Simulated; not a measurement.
# CrGe (rocksalt type): the cost of one run

Program: an electronic-structure code. Level of theory: DFT r²SCAN, with the methods named in each step. These are calculated values, not measurements.

1 further run of the same task is left out (it didn't finish).

## 1. The starting structure

The structure is cubic, space group Fm-3m (No. 225). The conventional cell has a = 4.950 Å, b = 4.950 Å, c = 4.950 Å, α = 90.00°, β = 90.00°, γ = 90.00°. Cr (site symmetry m-3m) has 6 Ge at 2.47 Å as nearest neighbours. Ge (site symmetry m-3m) has 6 Cr at 2.47 Å as nearest neighbours.

As a file:

```
Cr Ge
1.0
     0.00000    2.47496    2.47496
     2.47496    0.00000    2.47496
     2.47496    2.47496    0.00000
Cr Ge
1 1
Cartesian
  0.0000 0.0000 0.0000
  2.4750 2.4750 2.4750
```

Atoms are numbered in the order of the input: Cr1, Ge2.

## 2. Cell relaxed at zero pressure, PAW

input.yaml

```yaml
crystal:
  lattice:
    - [0.0, 2.4749630878, 2.4749630878]
    - [2.4749630878, 0.0, 2.4749630878]
    - [2.4749630878, 2.4749630878, 0.0]
  atoms:
    - { symbol: Cr, position: [0.0, 0.0, 0.0], spin: 2.0 }
    - { symbol: Ge, position: [0.5, 0.5, 0.5] }
magnetization:
  spin_polarized: true
kpoints:
  mp_grid: { grid: [14, 14, 14] }
scf:
  occupations: { method: fermi_dirac, width: 0.05 }
hamiltonian:
  xc: r2scan
  pseudopotentials: { kind: paw }
output:
  forces: true
  stress: true
  write_density: true
  write_potential: true
  elf: true
  volumetric_format: npy
relax:
  f_tol: 0.005
  max_steps: 40
  cell: {}
```

Run with:

```
dft run input.yaml --threads 2 --pin off --max-ram 7168MiB --backend cpu --events-out ev --progress --plain --runs-dir out
```

What time and memory should one allow on 2 threads of Intel Xeon Platinum 8259CL at 2.50GHz (Skylake/Cascade Lake), shared host?

About 66 s, with a peak of 0.61 GiB.
